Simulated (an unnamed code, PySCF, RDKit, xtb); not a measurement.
# Isomers of C5H7FO3, a sample narrowed down, part 2 of 2

Which of a sample of isomers of C5H7FO3 is the most stable in the gas at 298.15 K, and what are its properties? The sample is small against all isomers, and the most stable one of this formula need not be in it.

xtb, the unnamed code and PySCF; isolated molecules.

### Step 11. c545a at CCSD(T)/def2-SVP

The input, input.yaml:

```yaml
basis:
  gaussian:
    orbitals: def2-SVP
crystal:
  periodic: [false, false, false]
  atoms:
    - {symbol: C, position_ang: [2.441284, 1.673830, 1.185021]}
    - {symbol: C, position_ang: [1.115287, 1.408504, 0.520819]}
    - {symbol: C, position_ang: [0.059014, 0.847133, 1.455272]}
    - {symbol: C, position_ang: [-1.174419, 0.273373, -0.543194]}
    - {symbol: C, position_ang: [0.140447, 0.306229, -1.301667]}
    - {symbol: F, position_ang: [0.612671, 2.614082, 0.019449]}
    - {symbol: O, position_ang: [-1.162075, 0.547472, 0.778136]}
    - {symbol: O, position_ang: [-2.207500, 0.026865, -1.103727]}
    - {symbol: O, position_ang: [1.316178, 0.540189, -0.540255]}
    - {symbol: H, position_ang: [2.879008, 0.737768, 1.557892]}
    - {symbol: H, position_ang: [2.317494, 2.382162, 2.015588]}
    - {symbol: H, position_ang: [3.118686, 2.108740, 0.437475]}
    - {symbol: H, position_ang: [-0.190036, 1.576567, 2.239699]}
    - {symbol: H, position_ang: [0.448276, -0.070169, 1.929084]}
    - {symbol: H, position_ang: [0.027905, 1.068820, -2.093320]}
    - {symbol: H, position_ang: [0.259047, -0.669515, -1.795458]}
correlation:
  method: ccsd_t
  frozen_orbitals: {O: 1, F: 1, H: 0, C: 1}
```

Launch:

```bash
dft run input.yaml --threads 4 --pin off --max-ram 7830MiB --events-out events.jsonl --progress --plain --runs-dir runs
```

Standard output, shortened:

```text
Warning: RAYON_NUM_THREADS=4 ignored (pool sized by the plan → 4); use --threads N
Functional definition: HF
  name "HF"
[...]
1610 factors; integrals over basis functions are off by at most 1.4e-3 eV
[...]
mean field -14069.55859582 eV, -517.0467417069 hartree, gradient 1.2e-6 eV, S^2 0.000000; 0 other end points of the search recorded, 0 dependent functions left out
9 core orbitals not correlated: weight in the atoms' cores, before any rotation towards them, 1.000 or more for the frozen orbitals, at most 0.000 for the correlated occupied ones
reference -14069.55859582 eV, -517.0467417069 hartree; 26, 26 occupied and 126, 126 virtual orbitals, 1610 factors
second order -37.91639312 eV of doubles, -0.00000000 eV of singles
cycle   1  -38.19106730 eV  change   -2.7e-1 eV  update   1.5e-1
[...]
cycle   9  -39.40080173 eV  change   -3.3e-5 eV  update   3.7e-5
perturbative correction -1.19536760 eV, -0.0439289492 hartree
Total energy: -14110.15476515 eV, -518.5386234128 hartree
```

Run time: 83 s. Hardware: 4 threads of Arm Neoverse V1, shared host; peak memory 2 GiB.

### Step 12. Free energies and the winner

Energies in kcal/mol from c186c; G adds the thermal terms to the CCSD(T)/def2-SVP + MP2/def2-TZVPP - MP2/def2-SVP energy. The columns left of the relaxed level are at the tight-binding geometries.

| label | SMILES | spin | GFN2-xTB | HF/STO-3G | r2SCAN-D4/def2-SVP | r2SCAN-D4/def2-SVP, relaxed | HF/def2-SVP | MP2/def2-SVP | CCSD(T)/def2-SVP + MP2/def2-TZVPP - MP2/def2-SVP | G | share at equilibrium | T1 |
| --- | --- | --- | --- | --- | --- | --- | --- | --- | --- | --- | --- | --- |
| c186c | CC[C@@H]1OC(=O)O[C@@H]1F | singlet | 0.0 | 0.0 | 0.0 | 0.0 | 0.0 | 0.0 | 0.0 | 0.0 | 100.0 % | 0.013 |
| c278a | O=C(O)[C@@H]1OCC[C@H]1F | singlet | 19.1 | 21.9 | 16.4 | 14.3 | 13.5 | 12.3 | 10.7 | 10.1 | < 0.1 % | 0.013 |
| c545a | C[C@]1(F)COC(=O)CO1 | singlet | 17.9 | 18.6 | 12.7 | 13.2 | 13.1 | 15.0 | 12.9 | 11.7 | < 0.1 % | 0.014 |

Lowest found: c186c, `CC[C@@H]1OC(=O)O[C@@H]1F`, a singlet. Bond lengths: C1–C2 1.525 Å, C2–C3 1.513 Å, C3–C5 1.535 Å, C5–F6 1.372 Å, C3–O7 1.435 Å, C4–O7 1.348 Å, C4–O8 1.186 Å, C4–O9 1.379 Å, C5–O9 1.392 Å, C1–H10 1.101 Å, C1–H11 1.102 Å, C1–H12 1.100 Å, C2–H13 1.102 Å, C2–H14 1.101 Å, C3–H15 1.107 Å, C5–H16 1.100 Å. Some angles: C1–C2–C3 112.4°, C2–C3–C5 115.9°, C2–C3–O7 110.6°, C5–C3–O7 102.0°, C3–C5–F6 110.9°, C3–C5–O9 103.6°, F6–C5–O9 109.1°, C3–O7–C4 110.1°, O7–C4–O8 126.4°, O7–C4–O9 109.3°.

```xyz
16

C    -0.8493    1.3746    1.6538
C    -1.3471   -0.0002    1.2217
C    -0.9970   -0.3143   -0.2162
C    -0.6296   -2.2462   -1.3757
C     0.4985   -0.4740   -0.5216
F     1.1892   -0.8564    0.6005
O    -1.5167   -1.5979   -0.5942
O    -0.8060   -3.2786   -1.9328
O     0.5335   -1.5092   -1.4516
H     0.2502    1.4309    1.6260
H    -1.2521    2.1737    1.0099
H    -1.1626    1.5929    2.6850
H    -2.4432   -0.0656    1.3179
H    -0.9179   -0.7902    1.8580
H    -1.4266    0.4405   -0.9021
H     0.9960    0.4138   -0.9399
```

### Step 13. Density, orbitals and dipole (PBE0/def2-SVPD)

The input, input.yaml:

```yaml
crystal:
  periodic: [false, false, false]
  atoms:
    - symbol: C
      position_ang: [-0.849318, 1.374575, 1.653823]
    - symbol: C
      position_ang: [-1.347130, -0.000205, 1.221729]
    - symbol: C
      position_ang: [-0.997030, -0.314307, -0.216231]
    - symbol: C
      position_ang: [-0.629608, -2.246218, -1.375733]
    - symbol: C
      position_ang: [0.498479, -0.473968, -0.521559]
    - symbol: F
      position_ang: [1.189236, -0.856404, 0.600517]
    - symbol: O
      position_ang: [-1.516662, -1.597942, -0.594218]
    - symbol: O
      position_ang: [-0.805986, -3.278639, -1.932833]
    - symbol: O
      position_ang: [0.533500, -1.509245, -1.451608]
    - symbol: H
      position_ang: [0.250200, 1.430857, 1.625972]
    - symbol: H
      position_ang: [-1.252133, 2.173714, 1.009931]
    - symbol: H
      position_ang: [-1.162637, 1.592937, 2.684980]
    - symbol: H
      position_ang: [-2.443180, -0.065627, 1.317904]
    - symbol: H
      position_ang: [-0.917931, -0.790229, 1.858037]
    - symbol: H
      position_ang: [-1.426601, 0.440453, -0.902149]
    - symbol: H
      position_ang: [0.995952, 0.413780, -0.939941]
basis:
  gaussian: {orbitals: def2-SVPD}
hamiltonian: {xc: {name: PBE0}}
output: {forces: true, orbitals: {seedname: orbitals}}
```

Launch:

```bash
dft run input.yaml --threads 4 --pin off --max-ram 7830MiB --events-out events.jsonl --progress --plain --runs-dir runs
```

Standard output, shortened:

```text
Warning: RAYON_NUM_THREADS=4 ignored (pool sized by the plan → 4); use --threads N
Functional definition: PBE0
  name "PBE0"
[...]
2033 factors; their error is unknown
[...]
mean field -14132.92874731 eV, -519.3755518204 hartree, gradient 2.6e-5 eV, S^2 0.000000; 0 other end points of the search recorded, 0 dependent functions left out
[...]
reference -14132.92878974 eV, -519.3755533799 hartree; 35, 35 occupied and 213, 213 virtual orbitals, 2033 factors
[...]
Atom 11 at    -1.162637     1.592937     2.684980 Å, force     0.014988    -0.026375    -0.072397 eV/Å
Atom 12 at    -2.443180    -0.065627     1.317904 Å, force     0.099644     0.013342    -0.009309 eV/Å
Atom 13 at    -0.917931    -0.790229     1.858037 Å, force    -0.054992     0.087086    -0.028167 eV/Å
Atom 14 at    -1.426601     0.440453    -0.902149 Å, force     0.058646    -0.097120     0.069707 eV/Å
Atom 15 at     0.995952     0.413780    -0.939941 Å, force    -0.044967    -0.121050     0.074915 eV/Å
Dipole moment:    -0.101413     1.042513     0.363773 e Å
```

Run time: 9.6 s. Hardware: 4 threads of Arm Neoverse V1, shared host; peak memory 0.96 GiB.

### Step 14. Electronic excitations (TD-PBE0/def2-SVPD)

An in-house driver calls PySCF's response routines at TD-PBE0/def2-SVPD; it has no typed input.

Standard output:

```text
coarse grid: 14120 points
cycle   1  E = -519.0596601928  dE =  1.569e+00  |g| = 1.086e+00  |ddm| = 5.901e+00
cycle   2  E = -518.5758342007  dE =  4.838e-01  |g| = 1.957e+00  |ddm| = 3.771e+00
cycle   3  E = -519.2659963193  dE = -6.902e-01  |g| = 3.060e-01  |ddm| = 2.436e+00
cycle   4  E = -519.2829879078  dE = -1.699e-02  |g| = 8.557e-02  |ddm| = 3.826e-01
cycle   5  E = -519.2842083694  dE = -1.220e-03  |g| = 1.850e-02  |ddm| = 1.034e-01
cycle   6  E = -519.2842817704  dE = -7.340e-05  |g| = 6.258e-03  |ddm| = 3.346e-02
cycle   7  E = -519.2842890808  dE = -7.310e-06  |g| = 2.064e-03  |ddm| = 9.971e-03
final grid: 138872 points
cycle   8  E = -519.3755456880  dE = -3.061e-05  |g| = 1.447e-02  |ddm| = 1.425e-01
cycle   9  E = -519.3754928886  dE =  5.280e-05  |g| = 2.232e-02  |ddm| = 4.678e-02
cycle  10  E = -519.3755842270  dE = -9.134e-05  |g| = 2.098e-03  |ddm| = 2.891e-02
cycle  11  E = -519.3755850439  dE = -8.170e-07  |g| = 4.265e-04  |ddm| = 2.382e-03
cycle  12  E = -519.3755850751  dE = -3.122e-08  |g| = 1.428e-04  |ddm| = 7.933e-04
cycle  13  E = -519.3755850789  dE = -3.758e-09  |g| = 5.469e-05  |ddm| = 2.412e-04
cycle  14  E = -519.3755850794  dE = -5.334e-10  |g| = 1.598e-05  |ddm| = 9.031e-05
converged SCF energy = -519.3755850794

Static polarisability (au): isotropic 68.990, principal 56.450 63.454 87.066

Singlet excitations
state   eV       nm        f      main configurations
  1   7.0141    176.8   0.00056   H->L+1 0.59, H->L 0.27
  2   8.3005    149.4   0.02418   H->L 0.46, H->L+1 0.28, H->L+2 0.15
  3   8.4326    147.0   0.05927   H-1->L 0.74
  4   8.6156    143.9   0.01625   H-1->L+1 0.28, H->L+2 0.26, H-1->L+2 0.20
  5   8.7151    142.3   0.07654   H->L+2 0.38, H-1->L+1 0.32
  6   8.9039    139.2   0.01666   H-1->L+2 0.55, H-1->L+1 0.18, H-1->L 0.08
  7   9.0033    137.7   0.02068   H-2->L 0.77, H-3->L 0.15
  8   9.1223    135.9   0.08977   H-3->L 0.48, H->L+3 0.20

Triplet excitations (Tamm-Dancoff, eV): 6.4873 6.6687 8.1307
```

The roots found:

| excited state | energy (eV) | strength |
| --- | --- | --- |
| 1 | 7.014 | 0.0006 |
| 2 | 8.300 | 0.0242 |
| 3 | 8.433 | 0.0593 |
| 4 | 8.616 | 0.0163 |
| 5 | 8.715 | 0.0765 |
| 6 | 8.904 | 0.0167 |
| 7 | 9.003 | 0.0207 |
| 8 | 9.122 | 0.0898 |

### Step 15. NMR shieldings (GIAO PBE0/pcSseg-1)

An in-house driver calls PySCF's response routines at GIAO PBE0/pcSseg-1; it has no typed input.

Standard output:

```text
coarse grid: 14120 points
cycle   1  E = -519.3484637567  dE =  1.645e+00  |g| = 1.137e+00  |ddm| = 3.524e+00
cycle   2  E = -518.8547698973  dE =  4.937e-01  |g| = 2.021e+00  |ddm| = 1.786e+00
cycle   3  E = -519.5630605027  dE = -7.083e-01  |g| = 3.218e-01  |ddm| = 1.274e+00
cycle   4  E = -519.5809143416  dE = -1.785e-02  |g| = 9.225e-02  |ddm| = 2.344e-01
cycle   5  E = -519.5822356546  dE = -1.321e-03  |g| = 1.908e-02  |ddm| = 5.032e-02
cycle   6  E = -519.5823101963  dE = -7.454e-05  |g| = 6.946e-03  |ddm| = 1.690e-02
cycle   7  E = -519.5823189660  dE = -8.770e-06  |g| = 2.175e-03  |ddm| = 5.061e-03
final grid: 138872 points
cycle   8  E = -519.6751886818  dE = -2.874e-05  |g| = 1.558e-02  |ddm| = 2.711e-02
cycle   9  E = -519.6751324971  dE =  5.618e-05  |g| = 2.374e-02  |ddm| = 2.250e-02
cycle  10  E = -519.6752305248  dE = -9.803e-05  |g| = 2.262e-03  |ddm| = 1.387e-02
cycle  11  E = -519.6752314252  dE = -9.005e-07  |g| = 4.505e-04  |ddm| = 1.493e-03
cycle  12  E = -519.6752314572  dE = -3.193e-08  |g| = 1.548e-04  |ddm| = 3.580e-04
cycle  13  E = -519.6752314616  dE = -4.450e-09  |g| = 4.976e-05  |ddm| = 1.266e-04
cycle  14  E = -519.6752314620  dE = -4.006e-10  |g| = 1.636e-05  |ddm| = 3.859e-05
converged SCF energy = -519.6752314620

GIAO shielding tensors (ppm)
atom      isotropic    diamagn.    paramagn.     s11        s22        s33       span
  0 C      174.416     247.915     -73.499    167.588    169.006    186.654     19.065
  1 C      160.542     246.859     -86.317    146.363    162.586    172.677     26.315
  2 C      100.694     252.598    -151.903     70.892     95.187    136.004     65.112
  3 C       27.974     247.975    -220.001    -67.000     26.663    124.257    191.257
  4 C       75.774     244.356    -168.582     49.370     74.256    103.697     54.327
  5 F      333.518     475.786    -142.268    235.841    353.746    410.966    175.126
  6 O      158.847     398.663    -239.817     29.915    179.629    266.997    237.082
  7 O       18.769     393.481    -374.712   -144.827    -98.420    299.554    444.381
  8 O      118.596     398.013    -279.417     21.138    140.623    194.027    172.889
  9 H       30.219      30.523      -0.304     24.841     30.237     35.579     10.737
 10 H       30.459      29.458       1.000     26.243     28.136     36.997     10.754
 11 H       29.955      27.130       2.825     25.422     26.889     37.553     12.131
 12 H       29.327      28.918       0.410     23.866     28.817     35.299     11.433
 13 H       29.288      30.504      -1.216     25.827     28.524     33.515      7.688
 14 H       27.234      32.031      -4.797     23.730     27.295     30.678      6.948
 15 H       25.420      30.233      -4.813     22.578     24.540     29.143      6.564
```

Isotropic shieldings, averaged over atoms that the bond graph makes equivalent (absolute, not shifts):

| atoms | shielding (ppm) |
| --- | --- |
| C1 | 174.4 |
| C2 | 160.5 |
| C3 | 100.7 |
| C4 | 28.0 |
| C5 | 75.8 |
| F6 | 333.5 |
| O7 | 158.8 |
| O8 | 18.8 |
| O9 | 118.6 |
| H10, H11, H12 | 30.21 |
| H13, H14 | 29.31 |
| H15 | 27.23 |
| H16 | 25.42 |

### Step 16. The cation at the same geometry (PBE0/def2-SVPD)

The input, input.yaml:

```yaml
crystal:
  periodic: [false, false, false]
  atoms:
    - {symbol: C, position_ang: [-0.849318, 1.374575, 1.653823]}
    - {symbol: C, position_ang: [-1.347130, -0.000205, 1.221729]}
    - {symbol: C, position_ang: [-0.997030, -0.314307, -0.216231]}
    - {symbol: C, position_ang: [-0.629608, -2.246218, -1.375733]}
    - {symbol: C, position_ang: [0.498479, -0.473968, -0.521559]}
    - {symbol: F, position_ang: [1.189236, -0.856404, 0.600517]}
    - {symbol: O, position_ang: [-1.516662, -1.597942, -0.594218]}
    - {symbol: O, position_ang: [-0.805986, -3.278639, -1.932833]}
    - {symbol: O, position_ang: [0.533500, -1.509245, -1.451608]}
    - {symbol: H, position_ang: [0.250200, 1.430857, 1.625972]}
    - {symbol: H, position_ang: [-1.252133, 2.173714, 1.009931]}
    - {symbol: H, position_ang: [-1.162637, 1.592937, 2.684980]}
    - {symbol: H, position_ang: [-2.443180, -0.065627, 1.317904]}
    - {symbol: H, position_ang: [-0.917931, -0.790229, 1.858037]}
    - {symbol: H, position_ang: [-1.426601, 0.440453, -0.902149]}
    - {symbol: H, position_ang: [0.995952, 0.413780, -0.939941]}
basis:
  gaussian:
    orbitals: def2-SVPD
total_charge: 1
magnetization:
  spin_polarized: true
  initial_magnetization: 1
hamiltonian:
  xc: {name: PBE0}
```

Launch:

```bash
dft run input.yaml --threads 4 --pin off --max-ram 7830MiB --events-out events.jsonl --progress --plain --runs-dir runs
```

Standard output, shortened:

```text
Warning: RAYON_NUM_THREADS=4 ignored (pool sized by the plan → 4); use --threads N
[... 2 set-up lines as earlier in the session ...]
[...]
2033 factors; their error is unknown
[...]
mean field -14121.74173891 eV, -518.9644368448 hartree, gradient 2.1e-5 eV, S^2 0.763411; 8 other end points of the search recorded, 0 dependent functions left out
reference -14121.74178269 eV, -518.9644384534 hartree; 35, 34 occupied and 213, 214 virtual orbitals, 2033 factors
Total energy: -14121.74178269 eV, -518.9644384534 hartree
```

It took 52 s on 4 threads of Arm Neoverse V1, shared host; peak memory 1.7 GiB.

Difference from the parent: 11.19 eV.

### Step 17. The anion at the same geometry (PBE0/def2-SVPD)

The input, input.yaml:

```yaml
crystal:
  periodic: [false, false, false]
  atoms:
    - symbol: C
      position_ang: [-0.849318, 1.374575, 1.653823]
    - symbol: C
      position_ang: [-1.347130, -0.000205, 1.221729]
    - symbol: C
      position_ang: [-0.997030, -0.314307, -0.216231]
    - symbol: C
      position_ang: [-0.629608, -2.246218, -1.375733]
    - symbol: C
      position_ang: [0.498479, -0.473968, -0.521559]
    - symbol: F
      position_ang: [1.189236, -0.856404, 0.600517]
    - symbol: O
      position_ang: [-1.516662, -1.597942, -0.594218]
    - symbol: O
      position_ang: [-0.805986, -3.278639, -1.932833]
    - symbol: O
      position_ang: [0.533500, -1.509245, -1.451608]
    - symbol: H
      position_ang: [0.250200, 1.430857, 1.625972]
    - symbol: H
      position_ang: [-1.252133, 2.173714, 1.009931]
    - symbol: H
      position_ang: [-1.162637, 1.592937, 2.684980]
    - symbol: H
      position_ang: [-2.443180, -0.065627, 1.317904]
    - symbol: H
      position_ang: [-0.917931, -0.790229, 1.858037]
    - symbol: H
      position_ang: [-1.426601, 0.440453, -0.902149]
    - symbol: H
      position_ang: [0.995952, 0.413780, -0.939941]
basis:
  gaussian: {orbitals: def2-SVPD}
total_charge: -1
magnetization: {spin_polarized: true, initial_magnetization: 1}
hamiltonian: {xc: pbe0}
scf: {lower_state_search: "off"}
```

Launch:

```bash
dft run input.yaml --threads 4 --pin off --max-ram 7830MiB --events-out events.jsonl --progress --plain --runs-dir runs
```

Standard output, shortened:

```text
Warning: RAYON_NUM_THREADS=4 ignored (pool sized by the plan → 4); use --threads N
[... 2 set-up lines as earlier in the session ...]
[...]
2033 factors; their error is unknown
[...]
mean field -14131.66340984 eV, -519.3290515261 hartree, gradient 6.9e-6 eV, S^2 0.750348; 0 other end points of the search recorded, 0 dependent functions left out
reference -14131.66345006 eV, -519.3290530040 hartree; 36, 35 occupied and 212, 213 virtual orbitals, 2033 factors
Total energy: -14131.66345006 eV, -519.3290530040 hartree
Checks for a lower state left out: stability, starts, cluster_reference, orbital_swaps, neighbouring_geometries, increment
```

Wall time 13 s (4 threads of Arm Neoverse V1, shared host); peak memory 1 GiB.

Parent less the species with the added electron: -1.27 eV. The extra electron isn't bound at this geometry, so the number measures the basis, not the molecule.

### Step 18. The triplet at the same geometry (PBE0/def2-SVPD)

The input, input.yaml:

```yaml
basis:
  gaussian:
    orbitals: def2-SVPD
crystal:
  periodic: [false, false, false]
  atoms:
    - {symbol: C, position_ang: [-0.849318, 1.374575, 1.653823]}
    - {symbol: C, position_ang: [-1.347130, -0.000205, 1.221729]}
    - {symbol: C, position_ang: [-0.997030, -0.314307, -0.216231]}
    - {symbol: C, position_ang: [-0.629608, -2.246218, -1.375733]}
    - {symbol: C, position_ang: [0.498479, -0.473968, -0.521559]}
    - {symbol: F, position_ang: [1.189236, -0.856404, 0.600517]}
    - {symbol: O, position_ang: [-1.516662, -1.597942, -0.594218]}
    - {symbol: O, position_ang: [-0.805986, -3.278639, -1.932833]}
    - {symbol: O, position_ang: [0.533500, -1.509245, -1.451608]}
    - {symbol: H, position_ang: [0.250200, 1.430857, 1.625972]}
    - {symbol: H, position_ang: [-1.252133, 2.173714, 1.009931]}
    - {symbol: H, position_ang: [-1.162637, 1.592937, 2.684980]}
    - {symbol: H, position_ang: [-2.443180, -0.065627, 1.317904]}
    - {symbol: H, position_ang: [-0.917931, -0.790229, 1.858037]}
    - {symbol: H, position_ang: [-1.426601, 0.440453, -0.902149]}
    - {symbol: H, position_ang: [0.995952, 0.413780, -0.939941]}
total_charge: 0
magnetization:
  spin_polarized: true
  initial_magnetization: 2
hamiltonian:
  xc: {name: PBE0}
```

Launch:

```bash
dft run input.yaml --threads 4 --pin off --max-ram 7830MiB --events-out events.jsonl --progress --plain --runs-dir runs
```

Standard output, shortened:

```text
Warning: RAYON_NUM_THREADS=4 ignored (pool sized by the plan → 4); use --threads N
[... 2 set-up lines as earlier in the session ...]
[...]
2033 factors; their error is unknown
[...]
mean field -14126.43403258 eV, -519.1368754562 hartree, gradient 9.0e-6 eV, S^2 2.006740; 2 other end points of the search recorded, 0 dependent functions left out
reference -14126.43407613 eV, -519.1368770570 hartree; 36, 34 occupied and 212, 214 virtual orbitals, 2033 factors
Total energy: -14126.43407613 eV, -519.1368770570 hartree
```

Run time: 39 s. Hardware: 4 threads of Arm Neoverse V1, shared host; peak memory 1.7 GiB.

It lies 6.49 eV above the singlet.

### Step 19. Results

The summary covers parts 1 to 2.

| quantity | value |
| --- | --- |
| lowest structure found | CC[C@@H]1OC(=O)O[C@@H]1F, singlet |
| next finalist | O=C(O)[C@@H]1OCC[C@H]1F, singlet, 10.1 kcal/mol higher in G |
| share at equilibrium, among the finalists | 100.0 % |
| funnel | 45 starts, 41 minima at GFN2-xTB, 12 screening runs, 5 relaxed, 3 ranked |
| dipole moment (PBE0/def2-SVPD) | 5.33 D |
| HOMO energy (PBE0/def2-SVPD) | -9.07 eV |
| LUMO energy (PBE0/def2-SVPD) | 0.12 eV |
| HOMO–LUMO gap (PBE0/def2-SVPD) | 9.19 eV |
| lowest excitation (TD-PBE0/def2-SVPD) | 7.01 eV (f = 0.001) |
| strongest of the states computed, same level | 9.12 eV (f = 0.090) |
| lowest triplet excitation, same level, Tamm-Dancoff | 6.49 eV |
| vertical ionisation energy | 11.19 eV |
| vertical electron affinity | -1.27 eV (unbound: the value depends on the basis) |
| vertical triplet less singlet | +6.49 eV |

What this shows: The search ends on `CC[C@@H]1OC(=O)O[C@@H]1F`. The margin of 10.1 kcal/mol over the next finalist is beyond the usual error of the last level; it says nothing of structures that weren't ranked. GFN2-xTB, HF/STO-3G, r2SCAN-D4/def2-SVP, r2SCAN-D4/def2-SVP, relaxed, HF/def2-SVP and MP2/def2-SVP already put its bonding pattern lowest among the structures in one piece. 4 minima inside the window were never screened. The search is not exhaustive (a finite list of starts, one conformer a finalist), so a lower isomer can't be ruled out. Only 14 drawn patterns were tried, so whole families of isomers are missing, and the result ranks this sample alone.
